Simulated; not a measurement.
# wB97M-V/def2-SVPD run of GeN2H4 (SMILES [NH2][Ge][NH2])

Aim: the energy change on altering one bond length of GeN2H4 at wB97M-V/def2-SVPD, from 2 runs. 

The results are computed with an electronic-structure code.

43 further runs of the same task are left out: 43 set aside as unsound or not needed. Runs told in other sessions of the task aren't counted.

### Step 1. The structure to begin with

GeN2H4: 7 atoms, total charge 0, spin state singlet. SMILES: `[NH2][Ge][NH2]`. The coordinates come from a PBE0-D4/def2-TZVP relaxation. This is one conformer, not always the lowest.

Bond lengths: N1–Ge2 1.827 Å, Ge2–N3 1.827 Å, N1–H4 1.006 Å, N1–H5 1.008 Å, N3–H6 1.008 Å, N3–H7 1.006 Å. Angles: N1–Ge2–N3 97.3°, Ge2–N1–H4 120.9°, Ge2–N1–H5 126.9°, Ge2–N3–H6 126.9°, Ge2–N3–H7 120.9°, H4–N1–H5 112.3°, H6–N3–H7 112.3°.

### Step 2. The energy at wB97M-V/def2-SVPD

Contents of job.yaml:

```yaml
crystal:
  periodic: [false, false, false]
  atoms:
    - {symbol: "N", position_ang: [-1.179700, 0.092100, -0.683900]}
    - {symbol: Ge, position_ang: [-0.069700, -1.237600, -0.102500]}
    - {symbol: N, position_ang: [1.194700, -0.165000, 0.665000]}
    - {symbol: H, position_ang: [-2.029900, -0.124000, -1.176400]}
    - {symbol: H, position_ang: [-1.047800, 1.084700, -0.566600]}
    - {symbol: H, position_ang: [1.191600, 0.842500, 0.702200]}
    - {symbol: H, position_ang: [2.002000, -0.560700, 1.116500]}
basis:
  gaussian: {orbitals: def2-SVPD}
hamiltonian: {xc: {name: wB97M-V}}
accuracy: high
output: {orbitals: {seedname: orbitals}}
```

Launch:

```console
dft run job.yaml --threads 1 --pin off --max-ram 3480MiB --events-out events.jsonl --progress --plain --runs-dir runs
```

Log:

```text
Warning: RAYON_NUM_THREADS=1 ignored (pool sized by the plan → 1); use --threads N
Functional definition: wB97M-V
  name "wB97M-V"
  parameter omega = 0.3/bohr
  parameter cx = 0.15
  parameter cx01 = 1.007
  parameter cx10 = 0.259
  parameter css00 = 0.443
  parameter css04 = -1.437
  parameter css10 = -4.535
  parameter css20 = -3.390
  parameter css43 = 4.278
  parameter cos00 = 1.000
  parameter cos10 = 1.358
  parameter cos20 = 2.924
  parameter cos21 = -8.812
  parameter cos60 = -1.390
  parameter cos61 = 9.142
  parameter b = 6.0
  parameter c = 0.01
  gx(w, u) = 1 - cx + cx01*u + cx10*w
  gss(w, u) = css00 + css04*u^4 + css10*w + css20*w^2 + css43*w^4*u^3
  gos(w, u) = cos00 + cos10*w + (cos20 + cos21*u)*w^2 + (cos60 + cos61*u)*w^6
  exchange = spin_sum(e_x_unif_sr(omega)*gx(b97_w, b97_u_x)) + cx*exact_x_sr(omega) + exact_x_lr(omega)
  correlation = spin_sum(e_c_pw_mod_same_spin*gss(b97_w, b97_u_same))
      + integral(e_c_pw_mod_opposite_spin*gos(b97_w_opposite, b97_u_opposite)) + vv10(b, c)
2230 factors; integrals over basis functions are off by at most 4.5e-9 eV
439 factors; integrals over basis functions are off by at most 1.2e-9 eV
mean field evaluation 1: about -59543.5348 eV, gradient 6.0e1 eV
mean field evaluation 2: about -59541.7106 eV, gradient 6.7e1 eV
mean field evaluation 4: about -59550.8875 eV, gradient 1.3e0 eV
mean field evaluation 8: about -59550.9373 eV, gradient 1.3e-2 eV
mean field evaluation 16: about -59550.9374 eV, gradient 1.6e-5 eV
mean field -59550.93735021 eV, -2188.4565825452 hartree, gradient 4.0e-8 eV, S^2 0.000000; 0 other end points of the search recorded, 0 dependent functions left out
reference -59550.93735485 eV, -2188.4565827157 hartree; 25, 25 occupied and 85, 85 virtual orbitals, 2230 factors
Total energy: -59550.93735485 eV, -2188.4565827157 hartree
```

Wall time 37 s (1 thread of Intel Xeon Platinum 8488C (Sapphire Rapids), shared host); peak memory 0.68 GiB.

### Step 3. The distorted shape

Contents of molecule.yaml:

```yaml
crystal:
  periodic: [false, false, false]
  atoms:
    - {symbol: "N", position_ang: [-1.178150, -0.411663, -0.702500]}
    - {symbol: Ge, position_ang: [-0.068150, -1.741363, -0.121100]}
    - {symbol: N, position_ang: [1.196250, -0.668763, 0.646400]}
    - {symbol: H, position_ang: [-2.028350, -0.627763, -1.195000]}
    - {symbol: H, position_ang: [-1.046250, 0.580937, -0.585200]}
    - {symbol: H, position_ang: [1.191600, 0.842500, 0.702200]}
    - {symbol: H, position_ang: [2.003550, -1.064463, 1.097900]}
basis:
  gaussian: {orbitals: def2-SVPD}
hamiltonian: {xc: {name: wB97M-V}}
accuracy: high
output: {orbitals: {seedname: orbitals}}
```

Launch:

```console
dft run molecule.yaml --threads 1 --pin off --max-ram 3480MiB --events-out events.jsonl --progress --plain --runs-dir runs
```

Log (excerpt; [...] marks lines left out):

```text
Warning: RAYON_NUM_THREADS=1 ignored (pool sized by the plan → 1); use --threads N
[... 2 set-up lines as earlier in the session ...]
[...]
  gx(w, u) = 1 - cx + cx01*u + cx10*w
  gss(w, u) = css00 + css04*u^4 + css10*w + css20*w^2 + css43*w^4*u^3
  gos(w, u) = cos00 + cos10*w + (cos20 + cos21*u)*w^2 + (cos60 + cos61*u)*w^6
[...]
      + integral(e_c_pw_mod_opposite_spin*gos(b97_w_opposite, b97_u_opposite)) + vv10(b, c)
2257 factors; integrals over basis functions are off by at most 4.6e-9 eV
451 factors; integrals over basis functions are off by at most 1.5e-9 eV
[...]
mean field -59548.61855101 eV, -2188.3713682464 hartree, gradient 9.7e-9 eV, S^2 0.000000; 0 other end points of the search recorded, 0 dependent functions left out
reference -59548.61855571 eV, -2188.3713684190 hartree; 25, 25 occupied and 85, 85 virtual orbitals, 2257 factors
Total energy: -59548.61855571 eV, -2188.3713684190 hartree
```

It took 40 s on 1 thread of Intel Xeon Platinum 8488C (Sapphire Rapids), shared host; peak memory 0.69 GiB.

### Step 4. Results

Level: wB97M-V/def2-SVPD.

| quantity | value |
| --- | --- |
| first shape: total energy | -2188.45658 Eh |
| first shape: HOMO energy | -9.08 eV |
| first shape: LUMO energy | 1.24 eV |
| first shape: HOMO–LUMO gap | 10.32 eV |
| distorted shape: total energy | -2188.37137 Eh |
| distorted shape: HOMO energy | -9.10 eV |
| distorted shape: LUMO energy | 0.56 eV |
| distorted shape: HOMO–LUMO gap | 9.66 eV |
| energy change with the N3–H6 bond stretched from 1.008 to 1.512 Å | 2.319 eV |

With the N3–H6 bond stretched from 1.008 to 1.512 Å the energy rises by 2.32 eV (53 kcal/mol). The first shape isn't relaxed at this level, so the change isn't measured from a minimum.
